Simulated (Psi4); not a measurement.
**HfH4O4 (SMILES O[Hf](O)(O)O) at M06-2X/def2-SVP (core potential)**

What is the vertical ionisation energy of HfH4O4 at M06-2X/def2-SVP (core potential)? 

The calculation is run with Psi4 1.11.

5 further runs of the same task are left out: 3 that didn't finish, 2 set aside as unsound or not needed.

## (1) The molecule

The species is HfH4O4 (9 atoms), meant as a singlet with charge 0. As SMILES, `O[Hf](O)(O)O`. The coordinates come from a PBE0-D4/def2-TZVP relaxation. This is one conformer, not always the lowest.

Bond lengths: O1–Hf2 1.935 Å, Hf2–O3 1.935 Å, Hf2–O4 1.935 Å, Hf2–O5 1.935 Å, O1–H6 0.951 Å, O3–H7 0.951 Å, O4–H8 0.951 Å, O5–H9 0.951 Å. Angles: O1–Hf2–O3 109.7°, O1–Hf2–O4 109.3°, O1–Hf2–O5 109.3°, O3–Hf2–O4 109.3°, O3–Hf2–O5 109.3°, O4–Hf2–O5 109.7°, Hf2–O1–H6 155.7°, Hf2–O3–H7 155.6°, Hf2–O4–H8 155.7°, Hf2–O5–H9 155.6°.

## (2) Energy and gradient at M06-2X/def2-SVP (core potential)

h4hfo4.py reads:

```python
import psi4

psi4.set_memory('2200 MB')
psi4.set_num_threads(1)
psi4.set_output_file('run.log', False)

mol = psi4.geometry("""
0 1
O     -0.87962972     0.17617917     3.54448370
Hf    -0.00005669    -0.00005669    -0.00007559
O      3.55699369     0.73064371    -0.42690803
O     -0.70545366    -3.36017871    -1.25734817
O     -1.97215598     2.45314797    -1.86056765
H     -1.22832198    -0.48278723     5.17941805
H      4.98358574     1.75485637    -0.80730990
H     -0.40360771    -4.84155392    -2.22857292
H     -3.35135369     3.56976824    -2.14310060
units au
symmetry c1
""")

psi4.set_options({
    'basis': 'def2-SVP',
    'puream': True,
    'e_convergence': 1e-09,
    'd_convergence': 1e-08,
    'scf_type': 'pk',
    'dft_radial_points': 99,
    'dft_spherical_points': 590,
})

e = psi4.gradient('m06-2x', molecule=mol)
print('gradient / Eh bohr^-1')
print(e.np.round(6))
for k, v in sorted(psi4.core.scalar_variables().items()):
    print(f'{k:45s} {v:18.10f}')
```

The run is started by

```bash
python h4hfo4.py
```

run.log:

```text
[...]
    !!!  WARNING: ECP capability is in beta. Please check occupations closely.  !!!
[...]
  Running in c1 symmetry.
[...]
  Nuclear repulsion =  209.799067305455594
[...]
  Multiplicity = 1
[...]
  Nalpha       = 24
  Nbeta        = 24
[...]
    Number of basis functions: 108
[...]
   @RKS iter   1:  -350.55793546238755   -9.67101e-01   1.10874e-02 ADIIS/DIIS
[...]
   @RKS iter  12:  -351.12330141767734   -3.86535e-12   4.34613e-09 DIIS
[...]
    Orbital Energies [Eh]
    ---------------------
    Doubly Occupied:
       1A    -19.603125     2A    -19.603038     3A    -19.603036
       4A    -19.603032     5A     -2.587109     6A     -1.408573
       7A     -1.408571     8A     -1.408278     9A     -1.051220
      10A     -1.032218    11A     -1.031809    12A     -1.031804
      13A     -0.568194    14A     -0.549473    15A     -0.549469
      16A     -0.549221    17A     -0.417190    18A     -0.415150
      19A     -0.390670    20A     -0.390665    21A     -0.389613
      22A     -0.371716    23A     -0.367136    24A     -0.367133
[...]
  @RKS Final Energy:  -351.12330141767734
   => Energetics <=
    Nuclear Repulsion Energy =            209.7990673054555941
    One-Electron Energy =                -915.7698349868963987
    Two-Electron Energy =                 375.0460545433564903
    DFT Exchange-Correlation Energy =     -20.1985882795930536
    Empirical Dispersion Energy =           0.0000000000000000
    VV10 Nonlocal Energy =                  0.0000000000000000
    Total Energy =                       -351.1233014176773395
[...]
 Multipole Moments:
 ------------------------------------------------------------------------------------
     Multipole            Electronic (a.u.)      Nuclear  (a.u.)        Total (a.u.)
 ------------------------------------------------------------------------------------
 L = 1.  Multiply by 2.5417464519 to convert [e a0] to [Debye]
 Dipole X            :         -0.0001104            0.0003332            0.0002227
 Dipole Y            :         -0.0003263            0.0005034            0.0001770
 Dipole Z            :         -0.0000743            0.0004079            0.0003336
 Magnitude           :                                                    0.0004385
[...]
  -Total Gradient:
     Atom            X                  Y                   Z
    ------   -----------------  -----------------  -----------------
       1        0.000193994787    -0.000315131818     0.000332611830
       2        0.000003644194     0.000005301199     0.000003895633
       3        0.000184684977     0.000441241661     0.000116124179
       4        0.000111974820    -0.000132262427    -0.000465823882
       5       -0.000498811803     0.000002307529     0.000018044408
       6        0.001245020010     0.000762793101    -0.005296833124
       7       -0.005015645554    -0.002038169015     0.000899936170
       8        0.000181579074     0.004927427573     0.002412109327
       9        0.003594198593    -0.003653502563     0.001980085709
[...]
```

The script printed:

```text
gradient / Eh bohr^-1
[[ 1.940e-04 -3.150e-04  3.330e-04]
 [ 4.000e-06  5.000e-06  4.000e-06]
 [ 1.850e-04  4.410e-04  1.160e-04]
 [ 1.120e-04 -1.320e-04 -4.660e-04]
 [-4.990e-04  2.000e-06  1.800e-05]
 [ 1.245e-03  7.630e-04 -5.297e-03]
 [-5.016e-03 -2.038e-03  9.000e-04]
 [ 1.820e-04  4.927e-03  2.412e-03]
 [ 3.594e-03 -3.654e-03  1.980e-03]]
CURRENT ENERGY                                   -351.1233014177
CURRENT REFERENCE ENERGY                         -351.1233014177
DD SOLVATION ENERGY                                 0.0000000000
DFT FUNCTIONAL TOTAL ENERGY                      -351.1233014177
DFT TOTAL ENERGY                                 -351.1233014177
DFT VV10 ENERGY                                     0.0000000000
DFT XC ENERGY                                     -20.1985882796
GRID ELECTRONS ALPHA                               24.0000023058
GRID ELECTRONS BETA                                24.0000023058
GRID ELECTRONS TOTAL                               48.0000046116
NUCLEAR REPULSION ENERGY                          209.7990673055
ONE-ELECTRON ENERGY                              -915.7698349869
PCM POLARIZATION ENERGY                             0.0000000000
PE ENERGY                                           0.0000000000
SCF ITERATION ENERGY                             -351.1233014177
SCF ITERATIONS                                     12.0000000000
SCF TOTAL ENERGY                                 -351.1233014177
TWO-ELECTRON ENERGY                               375.0460545434
XC GRID RADIAL POINTS                              99.0000000000
XC GRID SPHERICAL POINTS                          590.0000000000
XC GRID TOTAL POINTS                           504298.0000000000
```

Wall time 41 s (1 thread of AMD EPYC 9R45 (Zen 5), shared host); peak memory 1 GiB.

## (3) The doublet cation, same level

run.py reads:

```python
import psi4

psi4.set_memory('2200 MB')
psi4.set_num_threads(1)
psi4.set_output_file('h4hfo4.out', False)

m = psi4.geometry("""
1 2
O     -0.87962972     0.17617917     3.54448370
Hf    -0.00005669    -0.00005669    -0.00007559
O      3.55699369     0.73064371    -0.42690803
O     -0.70545366    -3.36017871    -1.25734817
O     -1.97215598     2.45314797    -1.86056765
H     -1.22832198    -0.48278723     5.17941805
H      4.98358574     1.75485637    -0.80730990
H     -0.40360771    -4.84155392    -2.22857292
H     -3.35135369     3.56976824    -2.14310060
units au
symmetry c1
""")

options = {'basis': 'def2-SVP', 'reference': 'uks', 'puream': True, 'e_convergence': 1e-09, 'd_convergence': 1e-08, 'scf_type': 'pk', 'dft_radial_points': 99, 'dft_spherical_points': 590, 'maxiter': 100}
psi4.set_options(options)

result = psi4.gradient('m06-2x', molecule=m)
print('gradient / Eh bohr^-1')
print(result.np.round(6))
```

The run is started by

```bash
python run.py
```

h4hfo4.out:

```text
[...]
    !!!  WARNING: ECP capability is in beta. Please check occupations closely.  !!!
[...]
  Running in c1 symmetry.
[...]
  Nuclear repulsion =  209.799067305455594
[...]
  Multiplicity = 2
[...]
  Nalpha       = 24
  Nbeta        = 23
[...]
    Number of basis functions: 108
[...]
   @UKS iter   1:  -350.28529652315422   -6.94462e-01   9.39722e-03 ADIIS/DIIS
[...]
   @UKS iter  52:  -350.71779206507921   -1.12379e-10   7.54727e-09 DIIS
[...]
   @S^2 Observed:                7.756322358E-01
[...]
  @UKS Final Energy:  -350.71779206507921
   => Energetics <=
    Nuclear Repulsion Energy =            209.7990673054555941
    One-Electron Energy =                -904.4409906604404341
    Two-Electron Energy =                 363.9315883371450582
    DFT Exchange-Correlation Energy =     -20.0074570472394662
    Empirical Dispersion Energy =           0.0000000000000000
    VV10 Nonlocal Energy =                  0.0000000000000000
    Total Energy =                       -350.7177920650792089
[...]
 Multipole Moments:
 ------------------------------------------------------------------------------------
     Multipole            Electronic (a.u.)      Nuclear  (a.u.)        Total (a.u.)
 ------------------------------------------------------------------------------------
 L = 1.  Multiply by 2.5417464519 to convert [e a0] to [Debye]
 Dipole X            :         -0.6370420            0.0003332           -0.6367088
 Dipole Y            :         -0.2169309            0.0005034           -0.2164276
 Dipole Z            :         -0.7435329            0.0004079           -0.7431250
 Magnitude           :                                                    1.0022344
[...]
  -Total Gradient:
     Atom            X                  Y                   Z
    ------   -----------------  -----------------  -----------------
       1       -0.003208044164     0.001008099327     0.029740000322
       2       -0.044571391464    -0.015142097144    -0.052048901779
       3        0.028842489552     0.007685556522     0.000215961051
       4        0.010408152261     0.009321794073     0.005174348482
       5        0.005426727654    -0.003923513578     0.013303066131
       6        0.002577134282     0.001407458375    -0.013980423813
       7       -0.013291681973    -0.005034575993     0.001519656615
       8       -0.002145113424     0.021336010844     0.011746383732
       9        0.017325482579    -0.016195221896     0.005920932065
[...]
```

Standard output:

```text
gradient / Eh bohr^-1
[[-0.003208  0.001008  0.02974 ]
 [-0.044571 -0.015142 -0.052049]
 [ 0.028842  0.007686  0.000216]
 [ 0.010408  0.009322  0.005174]
 [ 0.005427 -0.003924  0.013303]
 [ 0.002577  0.001407 -0.01398 ]
 [-0.013292 -0.005035  0.00152 ]
 [-0.002145  0.021336  0.011746]
 [ 0.017325 -0.016195  0.005921]]
```

Wall time 3.7 min (1 thread of AMD EPYC 9R45 (Zen 5), shared host); peak memory 1 GiB.

## (4) Results

Level: M06-2X/def2-SVP (core potential).

| quantity | value |
| --- | --- |
| singlet HfH4O4: total energy | -351.12330 Eh |
| singlet HfH4O4: dipole moment | 0.00 D |
| singlet HfH4O4: HOMO energy | -9.99 eV |
| singlet HfH4O4: LUMO energy | 0.72 eV |
| singlet HfH4O4: HOMO–LUMO gap | 10.71 eV |
| singlet HfH4O4: largest force on an atom | 0.283 eV/Å |
| doublet cation: total energy | -350.71779 Eh |
| doublet cation: HOMO energy (highest over α and β) | -15.30 eV |
| doublet cation: LUMO energy (lowest over α and β) | -12.21 eV |
| doublet cation: ⟨S²⟩ | 0.776 |
| doublet cation: largest force on an atom | 3.609 eV/Å |
| vertical ionisation energy (to the doublet cation) | 11.034 eV |

In words: Removing an electron at fixed nuclei costs 11.03 eV (1065 kJ/mol). The largest force (singlet HfH4O4) is 0.28 eV/Å: the shape isn't a stationary point for this species at this level. −ε(HOMO) before ionisation, 9.99 eV, is 1.04 eV below this ionisation energy.
